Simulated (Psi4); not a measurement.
# [ICl2]− (SMILES Cl[I-]Cl) at B2PLYP/def2-SVPD (core potential, density fitting for correlation)

What is the vertical singlet–triplet gap of [ICl2]− at B2PLYP/def2-SVPD (core potential, density fitting for correlation)? Input form: an ASE script.

The results are computed with Psi4 1.11.

2 further runs of the same task are left out: 2 set aside as unsound or not needed.

**1. The structure to begin with**

[ICl2]−: 3 atoms, total charge -1, spin state singlet. As SMILES, `Cl[I-]Cl`. The coordinates come from a GFN2-xTB relaxation.

Bond lengths: I1–Cl2 2.602 Å, I1–Cl3 2.601 Å. Angles: Cl2–I1–Cl3 180.0°.

**2. A single-point energy at B2PLYP/def2-SVPD (core potential, density fitting for correlation)**

The input, cl2i.xyz:

```xyz
3
Cl2I
I     -0.000180    -0.000100    -0.000310
Cl    -0.018750    -0.023810     2.601290
Cl     0.018930     0.023910    -2.600980
```

The input, run.py:

```python
import numpy as np
from ase.calculators.psi4 import Psi4
from ase.io import read

atoms = read('cl2i.xyz')
calc = Psi4(atoms=atoms, method='b2plyp', basis='def2-SVPD', memory='1600MB', num_threads=1, charge=-1, multiplicity=1, label='psi4-calc', reference='rks')
calc.psi4.set_options({'puream': True, 'e_convergence': 1e-09, 'd_convergence': 1e-08, 'scf_type': 'pk', 'dft_radial_points': 99, 'dft_spherical_points': 590, 'num_frozen_docc': 14})
atoms.calc = calc

print(f'energy: {atoms.get_potential_energy():.6f} eV')
```

The run is started by

```sh
$ python run.py
```

psi4-calc.dat:

```text
[...]
    !!!  WARNING: ECP capability is in beta. Please check occupations closely.  !!!
[...]
  Running in c1 symmetry.
[...]
  Nuclear repulsion =  202.308148434804195
[...]
  Multiplicity = 1
[...]
  Nalpha       = 30
  Nbeta        = 30
[...]
    Number of basis functions: 89
[...]
   @RKS iter   1: -1216.79523283057529   -2.31670e+00   9.30250e-03 ADIIS/DIIS
[...]
   @RKS iter  11: -1217.24499628263356   -1.31877e-11   5.15066e-09 DIIS
[...]
    Orbital Energies [Eh]
    ---------------------
    Doubly Occupied:
       1A   -102.694147     2A   -102.693996     3A     -9.722698
       4A     -9.722543     5A     -7.367660     6A     -7.367500
       7A     -7.363388     8A     -7.363388     9A     -7.363236
      10A     -7.363236    11A     -7.087084    12A     -5.048849
      13A     -5.026101    14A     -5.026101    15A     -1.949509
      16A     -1.942225    17A     -1.942225    18A     -1.921843
      19A     -1.921843    20A     -0.735018    21A     -0.720187
      22A     -0.602696    23A     -0.287482    24A     -0.221850
      25A     -0.221850    26A     -0.198274    27A     -0.198274
      28A     -0.175592    29A     -0.143056    30A     -0.143056
[...]
  @RKS Final Energy: -1217.24499628263356
   => Energetics <=
    Nuclear Repulsion Energy =            202.3081484348041954
    One-Electron Energy =               -2203.2547903908962326
    Two-Electron Energy =                 821.3999344138161405
    DFT Exchange-Correlation Energy =     -37.6982887403574978
    Empirical Dispersion Energy =           0.0000000000000000
    VV10 Nonlocal Energy =                  0.0000000000000000
    Total Energy =                      -1217.2449962826331102
[...]
 Multipole Moments:
 ------------------------------------------------------------------------------------
     Multipole            Electronic (a.u.)      Nuclear  (a.u.)        Total (a.u.)
 ------------------------------------------------------------------------------------
 L = 1.  Multiply by 2.5417464519 to convert [e a0] to [Debye]
 Dipole X            :         -0.0068881            0.0066520           -0.0002361
 Dipole Y            :         -0.0038121            0.0036956           -0.0001165
 Dipole Z            :         -0.0147410            0.0114563           -0.0032848
 Magnitude           :                                                    0.0032953
[...]
```

On the terminal:

```text
energy: -33126.938364 eV
```

Wall time 6.9 s (1 thread of Intel Xeon 6975P-C (Granite Rapids), shared host); peak memory 0.68 GiB.

**3. The triplet at the same level**

cl2i.xyz is that of step 2.

The input, run.py:

```python
import numpy as np
from ase.calculators.psi4 import Psi4
from ase.io import read

mol = read('cl2i.xyz')
calc = Psi4(atoms=mol, method='b2plyp', basis='def2-SVPD', memory='1600MB', num_threads=1, charge=-1, multiplicity=3, label='calc', reference='uks')
calc.psi4.set_options({'puream': True, 'e_convergence': 1e-09, 'd_convergence': 1e-08, 'scf_type': 'pk', 'dft_radial_points': 99, 'dft_spherical_points': 590, 'num_frozen_docc': 14, 'maxiter': 200})
mol.calc = calc

print(f'energy: {mol.get_potential_energy():.6f} eV')
```

The run is started by

```sh
$ python run.py
```

calc.dat:

```text
[...]
    !!!  WARNING: ECP capability is in beta. Please check occupations closely.  !!!
[...]
  Running in c1 symmetry.
[...]
  Nuclear repulsion =  202.308148434804195
[...]
  Multiplicity = 3
[...]
  Nalpha       = 31
  Nbeta        = 29
[...]
    Number of basis functions: 89
[...]
   @UKS iter   1: -1216.58181320147992   -2.10328e+00   1.00111e-02 ADIIS/DIIS
[...]
   @UKS iter  16: -1217.14377868320571   -2.16005e-11   5.05704e-09 DIIS
[...]
   @S^2 Observed:                2.010790841E+00
[...]
    Orbital Energies [Eh]
    ---------------------
    Alpha Occupied:
       1A   -102.676597     2A   -102.676476     3A     -9.706783
       4A     -9.706656     5A     -7.351868     6A     -7.351733
       7A     -7.350461     8A     -7.350337     9A     -7.346487
      10A     -7.346363    11A     -7.101723    12A     -5.056307
      13A     -5.051883    14A     -5.037285    15A     -1.959737
      16A     -1.959041    17A     -1.947898    18A     -1.943868
      19A     -1.941278    20A     -0.743507    21A     -0.721324
      22A     -0.644454    23A     -0.310858    24A     -0.254084
      25A     -0.227111    26A     -0.200918    27A     -0.198344
      28A     -0.190521    29A     -0.173597    30A     -0.152730
      31A     -0.044792
[...]
  @UKS Final Energy: -1217.14377868320571
   => Energetics <=
    Nuclear Repulsion Energy =            202.3081484348041954
    One-Electron Energy =               -2203.4001776245163455
    Two-Electron Energy =                 821.6593172281889110
    DFT Exchange-Correlation Energy =     -37.7110667216825775
    Empirical Dispersion Energy =           0.0000000000000000
    VV10 Nonlocal Energy =                  0.0000000000000000
    Total Energy =                      -1217.1437786832057100
[...]
 Multipole Moments:
 ------------------------------------------------------------------------------------
     Multipole            Electronic (a.u.)      Nuclear  (a.u.)        Total (a.u.)
 ------------------------------------------------------------------------------------
 L = 1.  Multiply by 2.5417464519 to convert [e a0] to [Debye]
 Dipole X            :         -0.0069942            0.0066520           -0.0003422
 Dipole Y            :         -0.0038484            0.0036956           -0.0001528
 Dipole Z            :         -0.0143116            0.0114563           -0.0028554
 Magnitude           :                                                    0.0028798
[...]
```

On the terminal:

```text
energy: -33124.154629 eV
```

It took 11 s on 1 thread of Intel Xeon 6975P-C (Granite Rapids), shared host; peak memory 0.68 GiB.

**4. What came out**

Level: B2PLYP/def2-SVPD (core potential, density fitting for correlation), 14 core orbitals frozen.

| quantity | value |
| --- | --- |
| singlet: total energy | -1217.39254 Eh |
| singlet: HOMO energy (SCF part's orbitals) | -3.89 eV |
| singlet: LUMO energy (SCF part's orbitals) | 2.81 eV |
| singlet: HOMO–LUMO gap (to an unbound level, set by the basis) | 6.70 eV |
| triplet: total energy | -1217.29024 Eh |
| triplet: HOMO energy (SCF part's orbitals) (highest over α and β) | -1.22 eV |
| triplet: LUMO energy (SCF part's orbitals) (lowest over α and β) | 0.01 eV |
| triplet: ⟨S²⟩ | 2.011 |
| vertical energy of the triplet above the singlet | 2.784 eV |

In words: At this shape the triplet lies 2.78 eV (269 kJ/mol) above the singlet.
